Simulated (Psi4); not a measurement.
# UBP86/aug-cc-pVQZ (density fitting with def2-universal-jkfit, sweep point 3) run of GeH2Cl (SMILES [Cl][GeH2])

Aim: the vertical electron affinity of GeH2Cl at UBP86/aug-cc-pVQZ (density fitting with def2-universal-jkfit, sweep point 3), from 2 runs. 

The results are computed with Psi4 1.11.

**1. The molecule**

GeH2Cl: 4 atoms, total charge 0, spin state doublet. SMILES: `[Cl][GeH2]`. Geometry: relaxed at PBE0-D4/def2-TZVP.

Bond lengths: Cl1–Ge2 2.156 Å, Ge2–H3 1.546 Å, Ge2–H4 1.546 Å. Angles: Cl1–Ge2–H3 106.8°, Cl1–Ge2–H4 106.8°, H3–Ge2–H4 112.3°.

**2. The energy at UBP86/aug-cc-pVQZ (density fitting with def2-universal-jkfit, sweep point 3)**

input.in reads:

```
memory 1600 MB

molecule {
  0 2
  Cl    -1.562900     0.305200     0.993500
  Ge     0.106700    -0.451100    -0.141600
  H      0.072700     0.259600    -1.514200
  H      1.383400    -0.113700     0.662300
  symmetry c1
}

set {
  basis aug-cc-pVQZ
  reference uks
  puream true
  scf_type df
  dft_radial_points 99
  dft_spherical_points 590
  maxiter 100
  df_basis_scf def2-universal-jkfit
}

energy_value = energy('bp86')
```

On the command line:

```
$ psi4 input.in input.out -n 1
```

input.out, cut to the lines that bear on the results:

```text
[...]
  Running in c1 symmetry.
[...]
  Nuclear repulsion =  161.647276263878894
[...]
  Multiplicity = 2
[...]
  Nalpha       = 26
  Nbeta        = 25
[...]
    Number of basis functions: 269
[...]
   @DF-UKS iter   1: -2536.94072562616111   -1.27625e+00   1.07693e-02 ADIIS/DIIS
[...]
   @DF-UKS iter  10: -2538.77896384039559   -4.43729e-08   5.61793e-07 DIIS
[...]
   @S^2 Observed:                7.515785854E-01
[...]
    Orbital Energies [Eh]
    ---------------------
    Alpha Occupied:
       1A   -397.223642     2A   -100.758337     3A    -49.226216
       4A    -43.839528     5A    -43.838441     6A    -43.837166
       7A     -9.191449     8A     -7.014184     9A     -7.008497
      10A     -7.006943    11A     -6.009181    12A     -4.227071
      13A     -4.224543    14A     -4.221048    15A     -1.135516
      16A     -1.133914    17A     -1.131215    18A     -1.130550
      19A     -1.129121    20A     -0.753473    21A     -0.513142
      22A     -0.352969    23A     -0.350019    24A     -0.308720
      25A     -0.283769    26A     -0.207230
    Alpha Virtual:
[...]
  @DF-UKS Final Energy: -2538.77896384039559
   => Energetics <=
    Nuclear Repulsion Energy =            161.6472762638788936
    One-Electron Energy =               -3852.8803495305037359
    Two-Electron Energy =                1260.7395641644848183
    DFT Exchange-Correlation Energy =    -108.2854547382554955
    Empirical Dispersion Energy =           0.0000000000000000
    VV10 Nonlocal Energy =                  0.0000000000000000
    Total Energy =                      -2538.7789638403955905
  UHF NO Occupations:
  HONO-2 :   24  A 1.9998500
  HONO-1 :   25  A 1.9995953
[...]
 Multipole Moments:
 ------------------------------------------------------------------------------------
     Multipole            Electronic (a.u.)      Nuclear  (a.u.)        Total (a.u.)
 ------------------------------------------------------------------------------------
 L = 1.  Multiply by 2.5417464519 to convert [e a0] to [Debye]
 Dipole X            :          2.1404319           -1.6412928            0.4991392
 Dipole Y            :         -2.5739633            2.3769490           -0.1970143
 Dipole Z            :         -1.7301771            1.3958697           -0.3343074
 Magnitude           :                                                    0.6322310
[...]
```

Wall time 38 s (1 thread of Intel Xeon 6975P-C (Granite Rapids), shared host); peak memory 1.6 GiB.

**3. The singlet anion, same level**

clgeh2.inp reads:

```
memory 1600 mb

molecule system {
  -1 1
  Cl    -1.562900     0.305200     0.993500
  Ge     0.106700    -0.451100    -0.141600
  H      0.072700     0.259600    -1.514200
  H      1.383400    -0.113700     0.662300
  symmetry c1
}

set basis aug-cc-pVQZ
set puream true
set scf_type df
set dft_radial_points 99
set dft_spherical_points 590
set df_basis_scf def2-universal-jkfit

energy("bp86")
print_variables()
```

On the command line:

```
$ psi4 -i clgeh2.inp -o clgeh2.out -n 1
```

clgeh2.out, cut to the lines that bear on the results:

```text
[...]
  Running in c1 symmetry.
[...]
  Nuclear repulsion =  161.647276263878894
[...]
  Multiplicity = 1
[...]
  Nalpha       = 26
  Nbeta        = 26
[...]
    Number of basis functions: 269
[...]
   @DF-RKS iter   1: -2536.85563730214017   -1.19116e+00   1.09594e-02 DIIS/ADIIS
[...]
   @DF-RKS iter  11: -2538.83774015243398   -2.29027e-07   7.76792e-07 DIIS
[...]
    Orbital Energies [Eh]
    ---------------------
    Doubly Occupied:
       1A   -396.972509     2A   -100.553411     3A    -48.976469
       4A    -43.589471     5A    -43.587867     6A    -43.587720
       7A     -8.987713     8A     -6.809561     9A     -6.804343
      10A     -6.803785    11A     -5.758438    12A     -3.977141
      13A     -3.972229    14A     -3.970185    15A     -0.885932
      16A     -0.883267    17A     -0.880579    18A     -0.877806
      19A     -0.876807    20A     -0.551131    21A     -0.283053
      22A     -0.143865    23A     -0.135230    24A     -0.107446
      25A     -0.083489    26A      0.038200
[...]
  @DF-RKS Final Energy: -2538.83774015243398
   => Energetics <=
    Nuclear Repulsion Energy =            161.6472762638788936
    One-Electron Energy =               -3864.6319728597181893
    Two-Electron Energy =                1272.6472718964034812
    DFT Exchange-Correlation Energy =    -108.5003154529975404
    Empirical Dispersion Energy =           0.0000000000000000
    VV10 Nonlocal Energy =                  0.0000000000000000
    Total Energy =                      -2538.8377401524339803
[...]
 Multipole Moments:
 ------------------------------------------------------------------------------------
     Multipole            Electronic (a.u.)      Nuclear  (a.u.)        Total (a.u.)
 ------------------------------------------------------------------------------------
 L = 1.  Multiply by 2.5417464519 to convert [e a0] to [Debye]
 Dipole X            :          1.4384879           -1.6412928           -0.2028049
 Dipole Y            :         -2.0909580            2.3769490            0.2859910
 Dipole Z            :         -1.2246096            1.3958697            0.1712601
 Magnitude           :                                                    0.3901932
[...]
```

Run time: 26 s. Hardware: 1 thread of Intel Xeon 6975P-C (Granite Rapids), shared host; peak memory 1.6 GiB.

**4. Outcome**

At UBP86/aug-cc-pVQZ (density fitting with def2-universal-jkfit, sweep point 3):

```
                                                            quantity           value
                                        doublet GeH2Cl: total energy  -2538.77896 Eh
                                       doublet GeH2Cl: dipole moment          1.61 D
                  doublet GeH2Cl: HOMO energy (highest over α and β)        -5.64 eV
                   doublet GeH2Cl: LUMO energy (lowest over α and β)        -4.39 eV
                                                doublet GeH2Cl: ⟨S²⟩           0.752
                                         singlet anion: total energy  -2538.83774 Eh
                                          singlet anion: HOMO energy         1.04 eV
                                          singlet anion: LUMO energy         2.67 eV
singlet anion: HOMO–LUMO gap (to an unbound level, set by the basis)         1.63 eV
                   vertical electron affinity (to the singlet anion)        1.599 eV
```

In words: At fixed nuclei the extra electron is bound by 1.60 eV (154 kJ/mol). The HOMO (singlet anion) lies at positive energy, 1.04 eV, from the functional's self-interaction, a short basis or an electron that isn't bound; only total energies against the neutral tell.
